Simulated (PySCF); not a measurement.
# C5H6ClNS: a tour of settings, part 2 of 2

PySCF 2.14.0. Atoms count from 0.

### 6 Indirect couplings: PBE0/aug-cc-pVDZ

Job settings and geometry (Å):

```
{"job": {"kind": "j", "xc": "PBE0", "basis": "aug-cc-pVDZ", "grid": 4}, "charge": 0, "multiplicity": 1}
C     -2.095418     0.118275    -0.618848
C     -1.295970     0.138646     0.686823
C      0.151652    -0.035390     0.414606
N      0.993339     0.923390     0.269865
C      2.233734     0.468936    -0.018671
Cl     3.504297     1.583879    -0.247429
C      2.368499    -0.882979    -0.103087
S      0.850715    -1.629362     0.195087
H     -1.775609     0.929718    -1.267206
H     -1.947291    -0.824951    -1.139673
H     -3.154481     0.236112    -0.406739
H     -1.437286     1.096237     1.189293
H     -1.642426    -0.665500     1.338243
H      3.245568    -1.457486    -0.314428
```

With the program's defaults for keys left out, this is: PBE0/aug-cc-pVDZ indirect spin-spin coupling, non-relativistic, gas phase.

The program printed:

```text
coarse grid: 13464 points
cycle   1  E = -1106.6789941269  dE =  1.452e+00  |g| = 4.062e-01  |ddm| = 1.030e+01
cycle   2  E = -1106.6527643104  dE =  2.623e-02  |g| = 5.452e-01  |ddm| = 2.234e+00
cycle   3  E = -1106.7197127529  dE = -6.695e-02  |g| = 8.980e-02  |ddm| = 1.051e+00
cycle   4  E = -1106.7211516770  dE = -1.439e-03  |g| = 4.374e-02  |ddm| = 2.293e-01
cycle   5  E = -1106.7215918292  dE = -4.402e-04  |g| = 1.294e-02  |ddm| = 9.934e-02
cycle   6  E = -1106.7216325512  dE = -4.072e-05  |g| = 3.604e-03  |ddm| = 3.768e-02
cycle   7  E = -1106.7216357396  dE = -3.188e-06  |g| = 1.255e-03  |ddm| = 9.786e-03
final grid: 322544 points
cycle   8  E = -1106.7447911999  dE = -1.770e-05  |g| = 1.125e-02  |ddm| = 2.140e-01
cycle   9  E = -1106.7447219084  dE =  6.929e-05  |g| = 1.915e-02  |ddm| = 6.610e-02
cycle  10  E = -1106.7448241865  dE = -1.023e-04  |g| = 3.016e-03  |ddm| = 4.101e-02
cycle  11  E = -1106.7448265138  dE = -2.327e-06  |g| = 3.527e-04  |ddm| = 5.679e-03
cycle  12  E = -1106.7448265424  dE = -2.859e-08  |g| = 1.315e-04  |ddm| = 1.065e-03
cycle  13  E = -1106.7448265464  dE = -3.991e-09  |g| = 3.791e-05  |ddm| = 3.524e-04
cycle  14  E = -1106.7448265467  dE = -3.147e-10  |g| = 1.442e-05  |ddm| = 1.105e-04
converged SCF energy = -1106.7448265467

Indirect spin-spin couplings (Hz)
  i      j    bonds     total        FC       PSO       DSO        SD
  0 C    1 C    1     75.764    75.586    -0.021     0.199         -
  0 C    2 C    2     -5.750    -5.577    -0.245     0.072         -
  0 C    3 N    3     -1.137    -1.092     0.007     0.001    -0.053
  0 C    4 C    4     -1.447    -1.459     0.045    -0.032         -
  0 C    6 C    4      1.480     1.515     0.013    -0.048         -
  0 C    7 S    3      0.575     0.598    -0.022    -0.000         -
  0 C    8 H    1    145.138   143.623     0.821     0.693         -
  0 C    9 H    1    142.987   141.396     0.878     0.713         -
  0 C   10 H    1    137.509   135.928     0.931     0.650         -
  0 C   11 H    2     -5.551    -5.557     0.164    -0.158         -
  0 C   12 H    2     -5.959    -5.970     0.159    -0.148         -
  0 C   13 H    5     -0.869    -0.762     0.148    -0.255         -
  1 C    2 C    1    120.315   121.310    -1.316     0.320         -
  1 C    3 N    2     -7.205    -7.399     0.235    -0.005    -0.036
  1 C    4 C    3      7.291     7.307     0.044    -0.060         -
  1 C    6 C    3     -1.034    -0.923    -0.035    -0.076         -
  1 C    7 S    2      6.869     7.259    -0.392     0.002         -
  1 C    8 H    2     -4.862    -4.893     0.133    -0.102         -
  1 C    9 H    2     -4.729    -4.774     0.140    -0.096         -
  1 C   10 H    2     -3.942    -3.977     0.165    -0.130         -
  1 C   11 H    1    139.018   137.460     0.597     0.960         -
  1 C   12 H    1    132.996   131.287     0.729     0.980         -
  1 C   13 H    4      0.361     0.528     0.215    -0.383         -
  2 C    3 N    1    -21.921   -25.464     4.790    -0.134    -1.113
  2 C    4 C    2     -5.953    -6.506     0.493     0.059         -
  2 C    6 C    2      2.192     3.047    -0.913     0.059         -
  2 C    7 S    1    -17.006   -10.569    -6.502     0.065         -
  2 C    8 H    3      1.956     1.811    -0.103     0.248         -
  2 C    9 H    3      2.367     2.235    -0.137     0.270         -
  2 C   10 H    3      8.788     8.825     0.246    -0.282         -
  2 C   11 H    2     -6.094    -6.074    -0.175     0.155         -
  2 C   12 H    2     -8.041    -7.941    -0.277     0.177         -
  2 C   13 H    3      4.369     4.766     0.081    -0.479         -
  3 N    4 C    1    -19.259   -21.908     3.206    -0.147    -0.410
  3 N    6 C    2      2.019     1.409     0.161    -0.006     0.455
  3 N    7 S    2      2.284     0.317     1.899     0.002     0.065
  3 N   10 H    4     -0.150    -0.195    -0.060     0.099     0.006
  3 N   11 H    3     -1.613    -1.738     0.207    -0.092     0.010
  3 N   12 H    3     -3.415    -3.616     0.031     0.145     0.025
  3 N   13 H    3     -1.129    -1.375     0.017     0.215     0.014
  4 C    6 C    1    155.637   161.980    -6.708     0.364         -
  4 C    7 S    2      2.850     2.021     0.821     0.009         -
  4 C    8 H    5      0.183     0.149     0.043    -0.009         -
  4 C   11 H    4     -0.838    -0.837     0.203    -0.204         -
  4 C   12 H    4     -0.298    -0.201     0.187    -0.284         -
  4 C   13 H    2     -0.179     0.846    -0.833    -0.191         -
  6 C    7 S    1    -14.087    -9.687    -4.453     0.052         -
  6 C    8 H    5     -0.161    -0.091     0.058    -0.129         -
  6 C    9 H    5     -0.249    -0.134     0.010    -0.125         -
  6 C   11 H    4      0.757     0.952     0.121    -0.316         -
  6 C   12 H    4      0.941     1.155     0.100    -0.313         -
  6 C   13 H    1    204.837   204.023    -0.314     1.128         -
  7 S   11 H    3      3.076     3.212    -0.033    -0.103         -
  7 S   12 H    3      1.049     1.151    -0.141     0.039         -
  7 S   13 H    2      8.377     9.200    -0.749    -0.074         -
  8 H    9 H    2    -12.914   -12.536     2.035    -2.413         -
  8 H   10 H    2    -12.975   -12.500     2.147    -2.622         -
  8 H   11 H    3      3.316     3.264     0.320    -0.267         -
  8 H   12 H    3     10.484    11.221     1.964    -2.702         -
  8 H   13 H    6     -0.290     0.034     0.539    -0.863         -
  9 H   10 H    2    -13.039   -12.607     2.138    -2.569         -
  9 H   11 H    3     10.232    10.973     1.959    -2.700         -
  9 H   12 H    3      3.031     2.935     0.384    -0.288         -
  9 H   13 H    6     -0.303     0.054     0.394    -0.751         -
 10 H   11 H    3      2.586     2.601     0.419    -0.434         -
 10 H   12 H    3      3.074     3.032     0.378    -0.336         -
 10 H   13 H    6     -0.491    -0.106     0.710    -1.094         -
 11 H   12 H    2    -12.510   -12.210     1.779    -2.078         -
 12 H   13 H    5     -0.711    -0.132     0.748    -1.326         -
```

Run time: 65 s. Hardware: 1 thread of Arm Neoverse V2, shared host; peak memory 1 GiB.

The basis is not made for couplings: without tight functions at the nuclei these values are rough.

Couplings of 1 Hz or more, nine at most for each number of bonds, with means over like pairs (isotopes 13C, 1H, 15N, 33S):

| pair | bonds | J (Hz) | Fermi contact (Hz) | dihedral (°) |
| --- | --- | --- | --- | --- |
| C6–H13 | 1 | 204.8 | 204.0 | – |
| C4–C6 | 1 | 155.6 | 162.0 | – |
| C0–H8 | 1 | 141.9 | 140.3 | – |
| C1–H11 | 1 | 136.0 | 134.4 | – |
| C1–C2 | 1 | 120.3 | 121.3 | – |
| C0–C1 | 1 | 75.8 | 75.6 | – |
| C2–N3 | 1 | -21.9 | -25.5 | – |
| N3–C4 | 1 | -19.3 | -21.9 | – |
| C2–S7 | 1 | -17.0 | -10.6 | – |
| H8–H9 | 2 | -13.0 | -12.5 | – |
| H11–H12 | 2 | -12.5 | -12.2 | – |
| S7–H13 | 2 | 8.4 | 9.2 | – |
| C1–N3 | 2 | -7.2 | -7.4 | – |
| C2–H11 | 2 | -7.1 | -7.0 | – |
| C1–S7 | 2 | 6.9 | 7.3 | – |
| C2–C4 | 2 | -6.0 | -6.5 | – |
| C0–H11 | 2 | -5.8 | -5.8 | – |
| C0–C2 | 2 | -5.8 | -5.6 | – |
| C1–C4 | 3 | 7.3 | 7.3 | -178 |
| H8–H11 | 3 | 5.5 | 5.7 | – |
| C2–H8 | 3 | 4.4 | 4.3 | – |
| C2–H13 | 3 | 4.4 | 4.8 | 180 |
| N3–H11 | 3 | -2.5 | -2.7 | – |
| S7–H11 | 3 | 2.1 | 2.2 | – |
| C0–N3 | 3 | -1.1 | -1.1 | 94 |
| N3–H13 | 3 | -1.1 | -1.4 | -180 |
| C1–C6 | 3 | -1.0 | -0.9 | 178 |
| C0–C6 | 4 | 1.5 | 1.5 | – |
| C0–C4 | 4 | -1.4 | -1.5 | – |

The spin-dipole term was solved for some atoms only; pairs without it lack that part.

The response was solved for the nuclei of C, H, N alone, so couplings that need other nuclei can be missing.

Quadrupole couplings from the field gradients of the same density:

| atom | isotope | eQq/h (MHz) | η |
| --- | --- | --- | --- |
| Cl5 | 35Cl | -68.0 | 0.09 |
| S7 | 33S | -24.8 | 0.66 |
| N3 | 14N | -3.913 | 0.03 |

Shifts (PBE0/pcSseg-1, unscaled) and these couplings together give the proton spectrum at 600 MHz below. Couplings to quadrupolar nuclei are left out.

1H NMR δ 6.77 (s, 1H), 2.98 (q, J = 5.5 Hz, 2H), 1.31 (t, J = 5.5 Hz, 3H). The letters are first-order; like nuclei with unlike couplings give more lines.

### 7 Comparing the runs: NMR shifts

Shifts (ppm) of some atoms, chosen among heavy atoms and hydrogens apart, means over like atoms, with basis size and wall time:

| run | C2 | C4 | C6 | C1 | H13 | H11 | N3 | functions | time |
| --- | --- | --- | --- | --- | --- | --- | --- | --- | --- |
| PBE0/pcSseg-1 | 177.7 | 148.2 | 122.1 | 32.2 | 6.77 | 2.98 | 349.8 | 180 | 19 s |
| OPBE/STO-3G | 123.2 | 107.3 | 105.7 | 28.7 | 6.35 | 2.44 | 223.1 | 54 | 7.5 s |

### 8 Side by side: electronic excitations

Excitations and ground-state properties, with basis size and wall time:

| run | lowest singlet (eV) | brightest (eV) | f | gap (eV) | α (Å³) | μ (D) | functions | time |
| --- | --- | --- | --- | --- | --- | --- | --- | --- |
| PBE0/def2-SVPD | 5.18 | 5.18 | 0.080 | 5.92 | 14.37 | 2.60 | 222 | 29 s |
| WP04/MINI | 4.82 | 7.26 | 0.109 | 4.93 | 8.33 | 2.59 | 54 | 5.8 s |

### 9 What came out

This closing draws on all 2 parts.

| quantity | value |
| --- | --- |
| 13C shifts against TMS (PBE0/pcSseg-1) | 177.7, 148.2, 122.1, 32.2, 21.2 ppm |
| 1H shifts against TMS (PBE0/pcSseg-1, means over atoms taken as alike) | 6.77, 2.98, 1.31 ppm |
| 15N shifts against NH3 (PBE0/pcSseg-1) | 349.8 ppm |
| 35Cl shifts against HCl (PBE0/pcSseg-1) | 215 ppm |
| 33S shifts against CS2 (PBE0/pcSseg-1) | 280 ppm |
| lowest singlet (PBE0/def2-SVPD) | 5.18 eV (239 nm), f = 0.080 |
| lowest triplet | 3.55 eV |
| largest coupling of the table (PBE0/aug-cc-pVDZ) | 1J(C,H) C6–H13, 204.8 Hz |
| range of the shift of N3 | 223.1 to 349.8 ppm |
| range of the lowest singlet | 4.82 to 5.18 eV |
| property runs in this session | 5, of which 0 failed and 2 gave unsound results |

Single values in the summary come from the first run of each kind that ended normally (PBE0/pcSseg-1; PBE0/def2-SVPD; PBE0/aug-cc-pVDZ), which need not be the best level. NICS(1)zz of -24 ppm above the planar ring from C2 marks a diatropic (aromatic) ring current. The first singlet state (HOMO→LUMO 0.92) lies at 5.18 eV and is bright. The lowest triplet lies 1.63 eV below the lowest singlet (triplets in Tamm-Dancoff, singlets in full TDDFT). Of the pairs tabulated at PBE0/aug-cc-pVDZ, C6–H13 couples most strongly (204.8 Hz; Fermi contact 204.0 Hz). Couplings across rotatable bonds belong to this one conformer; where others are populated, the observed values are averages. Among the atoms with a shift in every run: Across the 2 runs the shift of N3 moves most, between 223.1 (OPBE/STO-3G) and 349.8 ppm (PBE0/pcSseg-1). A minimal basis is unusable for shieldings, so that end is no result. The lowest singlet runs from 4.82 eV (WP04/MINI) to 5.18 eV (PBE0/def2-SVPD), while the orbital gap spans 4.93 to 5.92 eV. The lowest state need not be the same one in every run. The runs solved for a few states only, so the brightest column depends on that window. Couplings from bases without tight functions are rough.
